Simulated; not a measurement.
# Al2GaSb3: properties of a relaxed candidate, part 2 of 2

This session takes a relaxed cell of Al2GaSb3 and sets out to see whether it has a gap, which orbitals make up the states near it and how charge is shared.

DFT PBE, scalar-relativistic, plane waves, PAW. Earlier steps stand in the parts before.

## 3. Variant: dispersion d4

The input, input.yaml:

```yaml
crystal:
  lattice:
    - [4.1753628077, -4.9423471332, 0.0]
    - [4.1753628077, 4.9423471332, 0.0]
    - [0.0, 0.0, 5.3138851556]
  atoms:
    - { symbol: Al, position: [0.1984758044, 0.1984758044, 0.5] }
    - { symbol: Al, position: [0.8015241956, 0.8015241956, 0.5] }
    - { symbol: Ga, position: [0.5, 0.5, 0.5] }
    - { symbol: Sb, position: [0.7914586295, 0.2085413705, 0.5] }
    - { symbol: Sb, position: [0.2085413705, 0.7914586295, 0.5] }
    - { symbol: Sb, position: [0.5, 0.5, 0.0] }
basis:
  ecutwfc: 420
kpoints:
  mp_grid: { grid: [6, 6, 8] }
hamiltonian:
  xc: pbe
  dispersion: d4
scf:
  occupations: { method: gaussian, width: 0.1 }
output:
  forces: true
  eigenvalues: true
  stress: true
```

Launch:

```sh
> dft run input.yaml --threads 1 --pin off --max-ram 2560MiB --backend cpu --events-out ev --progress --plain --runs-dir out
```

The log of the run:

```text
Warning: RAYON_NUM_THREADS=1 ignored (pool sized by the plan → 1); use --threads N
Engine: dft, aarch64-unknown-linux-gnu
Pseudopotentials: kind: paw
Pseudopotential: Al, paw, valence charge 3, recommended cutoff 420 eV (normal), Al.paw
Pseudopotential: Ga, paw, valence charge 13, recommended cutoff 420 eV (normal), Ga.paw
Pseudopotential: Sb, paw, valence charge 15, recommended cutoff 420 eV (normal), Sb.paw
Functional definition: PBE
  parameter kappa = 0.804
  parameter beta = 0.06672455060314922
  exchange = pbe_x(kappa = kappa, mu = beta*pi^2/3)
  correlation = pbe_c(beta = beta)
Crystal: 6 atoms, lattice volume = 219.316 Å³
Basis set: ecut = 420 eV, 4249 PW (Γ), exchange–correlation on 90×90×72 points (8 copies of the dense FFT grid, shifted against one another)
Bands: 39, of which v1, the nominal top of the filled ones, is band 32 counted from 1 (31 counted from 0)
Symmetry: 8 space group operations
Space group: Cmmm (ITA 65), of the structure as read, at distance tolerance 6.0e-5 Å
k-points: 65 of 288
Non-local potential: Al, projectors of the file, l = 0: 2, l = 1: 2, l = 2: 1
Non-local potential: Ga, projectors of the file, l = 0: 2, l = 1: 2, l = 2: 3, l = 3: 1
Non-local potential: Sb, projectors of the file, l = 0: 2, l = 1: 2, l = 2: 2, l = 3: 2
PAW form: soft (Blöchl's): semilocal exchange-correlation on the pseudo side does not see the compensation charge
PAW one-centre angular grid: Al, 110 points (default); XC on 64 Gauss nodes
PAW one-centre angular grid: Ga, 590 points (default); XC on 64 Gauss nodes
PAW one-centre angular grid: Sb, 590 points (default); XC on 64 Gauss nodes
Initial density: superposition of atomic densities (neutral atoms: chi_scale 0, normalization atom), corrected by the library's trained network
Initial wavefunctions: pseudopotential atomic-orbital guess
Functional: x = pbe(κ = 0.804, μ = 0.2195149727645171), c = pbe(β = 0.06672455060314922)
SCF iter   1: F=—  HF=-24310.149387 eV  |F-HF|=—  |Δ(HF+E_count)|=         —  Δρ=1.78e-3  dr2=1.22e-2  ethr=1.77e-3  ⟨swp⟩=8.0  Hψ=10937  notcnv=0
preconditioner: auto → LDOS  [metal: Δε(μ)=0.011 eV  Ē_g=9.613 eV  σ=0.100 eV  W_gap=0.06  n_scr=34 (ndim 8)  ℏωp=14.6 eV  f_vac=0.139  D(μ)=3.10/eV (n_scr^D=18)  β→1.0]
SCF iter   2: F=—  HF=-24310.148630 eV  |F-HF|=—  |Δ(HF+E_count)|=   7.56e-4  Δρ=1.06e-3  dr2=2.05e-3  ethr=1.91e-5  ⟨swp⟩=2.2  Hψ=4825  notcnv=0  defer=5
SCF iter   3: F=—  HF=-24310.148063 eV  |F-HF|=—  |Δ(HF+E_count)|=   5.67e-4  Δρ=5.03e-4  dr2=3.93e-4  ethr=3.20e-6  ⟨swp⟩=2.0  Hψ=4178  notcnv=0  defer=5
SCF iter   4: F=—  HF=-24310.147747 eV  |F-HF|=—  |Δ(HF+E_count)|=   3.16e-4  Δρ=1.07e-4  dr2=2.76e-5  ethr=6.15e-7  ⟨swp⟩=2.0  Hψ=3470  notcnv=0  defer=5
SCF iter   5: F=—  HF=-24310.147885 eV  |F-HF|=—  |Δ(HF+E_count)|=   1.38e-4  Δρ=3.71e-5  dr2=4.42e-6  ethr=4.31e-8  ⟨swp⟩=2.0  Hψ=4183  notcnv=0  defer=5
SCF iter   6: F=—  HF=-24310.147887 eV  |F-HF|=—  |Δ(HF+E_count)|=   2.13e-6  Δρ=1.25e-5  dr2=4.29e-7  ethr=6.91e-9  ⟨swp⟩=2.0  Hψ=4182  notcnv=0  defer=5
SCF iter   7: F=-24310.147887 eV  HF=-24310.147887 eV  |F-HF|=1.27e-8  |Δ(HF+E_count)|=   9.33e-8  Δρ=2.92e-6  dr2=2.47e-8  ethr=1.56e-10  ⟨swp⟩=10.6  Hψ=12532  notcnv=0
SCF 1 converged in 7 iterations: F = -24310.147887 eV  dr2 = 2.47e-8
SCF converged after 7 iterations
Free energy (F): -24310.147887 eV
Harris-Foulkes:  -24310.147887 eV  (|F-HF|=1.27e-8)
Internal energy: -24310.132326 eV  (E = F + TS)
E sigma→0 (E₀):  -24310.140107 eV
Entropy (-TS):   -0.015562 eV (-2.594 meV/atom)
Fermi energy:    4.347082 eV
--- Per-component energies (eV) ---
  E_band       = -832.460068
  E_kinetic    = 773.828057
  E_local      = -9393.363433  (includes V_loc(G=0)·N_el)
  E_nonlocal   = 1530.423012
  E_hartree    = 4275.335266
  E_xc         = -558.384320
  E_vxc        = -396.991200  (∫ρ·V_xc dr)
  E_paw        = -16646.567936  (= ΣΔE_a)
  E_vpaw       = -1897.024753  (= ΣTr[D̂ρ^β])
  E_aug_tail   = -0.000119  (compensation charges beyond the density's cutoff)
  E_ewald      = -4289.705454
  E_disp       = -1.697400  (pairwise vdW)
  E_smearing   = -0.015562  (= −TS)
  E_closure    = 0.000000  (closes the sum)
  Σ components = -24310.147887   (vs F -24310.147887, Δ=0.00e0)
--- Forces (eV/Å), atoms counted from 1 ---
  atom   1  Al    -0.00307798     0.00000000     0.00000000
  atom   2  Al     0.00307798     0.00000000     0.00000000
  atom   3  Ga    -0.00000000     0.00000000     0.00000000
  atom   4  Sb     0.00000000    -0.01452888     0.00000000
  atom   5  Sb     0.00000000     0.01452888     0.00000000
  atom   6  Sb     0.00000000     0.00000000     0.00000000
  max |Σ_I F_I| component: 3.47e-18 eV/Å
--- Stress (GPa, compression-positive) ---
       -1.280737       0.000000       0.000000
        0.000000      -1.132117       0.000000
        0.000000       0.000000      -1.106842
  P = ⅓ Tr σ = -1.1732 GPa (-11.732 kbar)
--- Band table (eV; the first three rows and the last of 65) ---
  k-point 0: bands = ["-24.7234", "-24.6962", "-24.6688", "-24.6575", "-24.6514", "-24.1107", "-24.1059", "-24.0904", "-24.0892", "-24.0853", "-24.0828", "-24.0653", "-24.0644", "-24.0582", "-24.0527", "-10.6111", "-10.5415", "-10.5135", "-10.4816", "-10.4768", "-6.2012", "-4.5184", "-4.1345", "-0.4342", "-0.4056", "0.6693", "1.0360", "1.1787", "1.4686", "2.8602", "3.7617", "4.5444", "4.8118", "5.2091", "5.4955", "6.3447", "7.9325", "8.1717", "9.0737"]
  k-point 1: bands = ["-24.7230", "-24.6962", "-24.6688", "-24.6574", "-24.6514", "-24.1106", "-24.1059", "-24.0904", "-24.0892", "-24.0853", "-24.0828", "-24.0654", "-24.0644", "-24.0581", "-24.0527", "-10.6096", "-10.5415", "-10.5141", "-10.4822", "-10.4768", "-6.1450", "-4.5355", "-4.1255", "-1.1196", "-0.3627", "0.8820", "1.2245", "1.4830", "1.6624", "2.8743", "3.6569", "4.0527", "4.7023", "5.1355", "5.5737", "6.8468", "7.7139", "8.5186", "9.0870"]
  k-point 2: bands = ["-24.7220", "-24.6961", "-24.6688", "-24.6573", "-24.6513", "-24.1106", "-24.1058", "-24.0904", "-24.0893", "-24.0853", "-24.0828", "-24.0654", "-24.0645", "-24.0581", "-24.0527", "-10.6060", "-10.5415", "-10.5157", "-10.4839", "-10.4768", "-5.9860", "-4.6002", "-4.1034", "-1.9600", "-0.2506", "0.9332", "1.3519", "1.5186", "2.5808", "2.9068", "3.4545", "3.8143", "3.9960", "5.2851", "5.7729", "7.3230", "7.4476", "8.4064", "9.2004"]
  k-point 64: bands = ["-24.7206", "-24.6960", "-24.6688", "-24.6570", "-24.6512", "-24.1105", "-24.1058", "-24.0904", "-24.0893", "-24.0844", "-24.0835", "-24.0655", "-24.0644", "-24.0566", "-24.0541", "-10.6003", "-10.5428", "-10.5179", "-10.4862", "-10.4763", "-4.9292", "-4.7992", "-4.5458", "-3.6667", "-0.9007", "1.9184", "2.2161", "2.4085", "2.7094", "2.9033", "3.8241", "3.9948", "5.4678", "5.4697", "6.4469", "6.8131", "7.3006", "7.3361", "7.4526"]
```

It took 24 s on 1 thread of Arm Neoverse V2, shared host; peak memory 0.68 GiB.

| run | ending | energy change | pressure (GPa) | gap (eV) | force (eV/Å) | cycles | time |
| --- | --- | --- | --- | --- | --- | --- | --- |
| step 2 | converged | 0 | 0.0 | 0.00 | 0.00 | 7 | 2.8 min |
| variant | converged | -282.9 meV/atom (offset of the dispersion model) | -1.2 | 0.00 | 0.01 | 7 | 24 s |

Changing the dispersion term moves the energy by -282.9 meV/atom, and the pressure goes from 0.0 to -1.2 GPa. The dispersion term adds attraction between atoms and pulls the pressure down.

## 4. Results

The summary covers parts 1 to 2.

| quantity | value |
| --- | --- |
| gap | none (metal) |
| states at the Fermi level | 3.72 per eV per cell |
| Bader charges | Al +1.29, Ga -0.61, Sb -0.94 to -0.09 e |

It comes out metallic. Of the projected weight within 0.25 eV of the Fermi level, the largest part is Sb 5p (76 %). Charge transfer between the atoms is strong (Bader charges up to 1.3 e). Spin-orbit coupling is left out, which matters for the bands of Sb.
